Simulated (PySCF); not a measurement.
# HI: changing the method, part 3 of 3

PySCF 2.14.0; each run moves one setting of the base script, with the edits that it forces. The steps go on from the part before.

### Step 6. TDA

Run 4 changes step after the SCF: analyze → tda; number of roots: none → 8.

The input, input.py:

```python
from pyscf import gto, scf, tdscf

mol = gto.M(
    atom='H 0 0 0; I 0 0 1.712',
    basis='jorge-dzp-dkh',
    charge=0,
    spin=0,
    verbose=4,
)
mf = scf.UHF(mol)
mf = mf.sfx2c1e()
mf.kernel()
td = tdscf.TDA(mf)
td.nstates = 8
td.kernel()
td.analyze()
mf.dip_moment()
print('orbital energies (hartree):', [e[max(0, n-3):n+3].round(4) for e, n in zip(mf.mo_energy, mol.nelec)])
```

Started as:

```
$ python input.py
```

The log of the run:

```text
[... 40 set-up lines left out, the same as in an earlier log ...]
init E= -7106.15164673737
[... the frontier-level lines of each cycle are left out ...]
cycle= 1 E= -7107.62733437845  delta_E= -1.48  |g|= 0.37  |ddm|=  1.6
cycle= 2 E= -7107.685479276  delta_E= -0.0581  |g|= 0.138  |ddm|= 0.903
cycle= 3 E= -7107.68919404078  delta_E= -0.00371  |g|= 0.0228  |ddm|= 0.163
cycle= 4 E= -7107.68934971501  delta_E= -0.000156  |g|= 0.00593  |ddm|= 0.0285
cycle= 5 E= -7107.68937646753  delta_E= -2.68e-05  |g|= 0.00118  |ddm|= 0.0158
cycle= 6 E= -7107.68937787493  delta_E= -1.41e-06  |g|= 0.000269  |ddm|= 0.00363
cycle= 7 E= -7107.68937805322  delta_E= -1.78e-07  |g|= 0.00018  |ddm|= 0.000939
cycle= 8 E= -7107.68937820059  delta_E= -1.47e-07  |g|= 0.000115  |ddm|= 0.000978
cycle= 9 E= -7107.68937830552  delta_E= -1.05e-07  |g|= 1.79e-05  |ddm|= 0.00157
cycle= 10 E= -7107.68937830748  delta_E= -1.96e-09  |g|= 2.93e-06  |ddm|= 0.000229
cycle= 11 E= -7107.6893783075  delta_E= -1.64e-11  |g|= 5.99e-07  |ddm|= 2.03e-05
Extra cycle  E= -7107.6893783075  delta_E= -1.82e-12  |g|= 2.71e-07  |ddm|= 1.56e-06
converged SCF energy = -7107.6893783075  <S^2> = 3.1334935e-12  2S+1 = 1

******** <class 'pyscf.tdscf.uhf.TDA'> for <class 'pyscf.x2c.sfx2c1e.sfX2C1eUHF'> ********
nstates = 8
deg_eia_thresh = 1.000e-03
wfnsym = None
conv_tol = 1e-05
eigh lindep = 1e-12
eigh level_shift = 0
eigh max_cycle = 100

Excitation energies (eV)
[ 4.65109025  4.65109025  5.40413189  5.40413189  6.07684262 10.65019698
 11.10663128 11.76163374]

** Excitation energies and oscillator strengths **
Excited State   1:      4.65109 eV    266.57 nm  f=0.0000
      27a ->   28a     -0.70087
      27b ->   28b      0.70086
Excited State   2:      4.65109 eV    266.57 nm  f=0.0000
      26a ->   28a      0.70087
      26b ->   28b     -0.70086
Excited State   3:      5.40413 eV    229.42 nm  f=0.0000
      27a ->   28a      0.70261
      27b ->   28b      0.70259
Excited State   4:      5.40413 eV    229.42 nm  f=0.0000
      26a ->   28a      0.70261
      26b ->   28b      0.70259
Excited State   5:      6.07684 eV    204.03 nm  f=0.0000
      25a ->   28a      0.68761
      25a ->   33a     -0.11891
      25b ->   28b     -0.68761
      25b ->   33b      0.11891
Excited State   6:     10.65020 eV    116.41 nm  f=1.4165
      25a ->   28a     -0.67226
      26a ->   30a      0.11769
      27a ->   31a     -0.11769
      25b ->   28b     -0.67226
      26b ->   30b      0.11760
      27b ->   31b     -0.11760
Excited State   7:     11.10663 eV    111.63 nm  f=0.0000
      26a ->   30a     -0.41945
      26a ->   31a      0.25947
      27a ->   30a      0.25947
      27a ->   31a      0.41945
      26b ->   30b      0.41912
      26b ->   31b     -0.26000
      27b ->   30b     -0.26000
      27b ->   31b     -0.41912
Excited State   8:     11.76163 eV    105.41 nm  f=0.0000
      27a ->   29a      0.69981
      27b ->   29b     -0.69980

** Transition electric dipole moments (AU) **
state          X           Y           Z        Dip. S.      Osc.
  1        -0.0000     -0.0000     -0.0000      0.0000      0.0000
  2        -0.0000      0.0000      0.0000      0.0000      0.0000
  3        -0.0165     -0.0059      0.0000      0.0003      0.0000
  4         0.0059     -0.0165      0.0000      0.0003      0.0000
  5         0.0000      0.0000     -0.0000      0.0000      0.0000
  6         0.0000      0.0000     -2.3300      5.4288      1.4165
  7         0.0000     -0.0000      0.0000      0.0000      0.0000
  8         0.0000      0.0000      0.0000      0.0000      0.0000

** Transition velocity dipole moments (imaginary part, AU) **
state          X           Y           Z        Dip. S.      Osc.
  1         0.0000      0.0000     -0.0000      0.0000      0.0000
  2         0.0000     -0.0000      0.0000      0.0000      0.0000
  3         0.1028      0.0365      0.0000      0.0119      0.0399
  4        -0.0365      0.1028      0.0000      0.0119      0.0399
  5        -0.0000     -0.0000     -0.0000      0.0000      0.0000
  6         0.0000     -0.0000     -0.6389      0.4081      0.6952
  7         0.0000     -0.0000      0.0000      0.0000      0.0000
  8         0.0000      0.0000      0.0000      0.0000      0.0000

** Transition magnetic dipole moments (imaginary part, AU) **
state          X           Y           Z
  1        -0.0000      0.0000     -0.0000
  2         0.0000      0.0000     -0.0000
  3        -0.1973      0.5561      0.0000
  4        -0.5561     -0.1973     -0.0000
  5         0.0000     -0.0000      0.0000
  6         0.0000      0.0000     -0.0000
  7         0.0000     -0.0000     -0.0000
  8        -0.0000      0.0000      0.0000
Dipole moment(X, Y, Z, Debye): -0.00000, -0.00000, -0.81380
orbital energies (hartree): [array([-0.5156, -0.3807, -0.3807,  0.0698,  0.2955,  0.3148]), array([-0.5156, -0.3807, -0.3807,  0.0698,  0.2955,  0.3148])]
```

Wall time 4.4 s (1 thread, shared host).

Outcome: E(SCF) = -7107.689378 Eh (no change), 11 cycles, μ = 0.81 D, excitations 4.65, 4.65, 5.40, 5.40, 6.08 eV.

The absorption lines that the run found.

```json
{"excitation energy (eV)": "10.65", "relative intensity": "100"}
```

### Step 7. All runs together

What follows sums up all 3 parts.

| run | E(SCF) (hartree) | from base (eV) | cycles | gap (eV) | SCF dipole (D) | after the SCF |
| --- | --- | --- | --- | --- | --- | --- |
| base | -7107.689378 | 0 | 11 | 12.26 | 0.81 | n/a |
| MP2 | -7107.689378 | 0.0000 | 11 | 12.26 | 0.81 | MP2 correlation -11.067 eV, core frozen |
| CASCI (ROHF) | -7107.689378 | 0.0000 | 8 | n/a | 0.81 | CASCI correlation -0.310 eV |
| geometry optimisation | -7107.689378 | 0.0000 | 11 | 12.26 | n/a | bond 1.564 Å, -0.191 eV |
| TDA | -7107.689378 | 0.0000 | 11 | 12.26 | 0.81 | lowest root found 4.65 eV |

SCF columns refer to the geometry typed in the script.

Wall time on 1 thread, shared host, start-up included: base 1.8 s; MP2 1.8 s; CASCI (ROHF) 1.7 s; geometry optimisation 15 s; TDA 4.4 s.

The dearest run is “geometry optimisation”, at 15 s against 1.8 s.
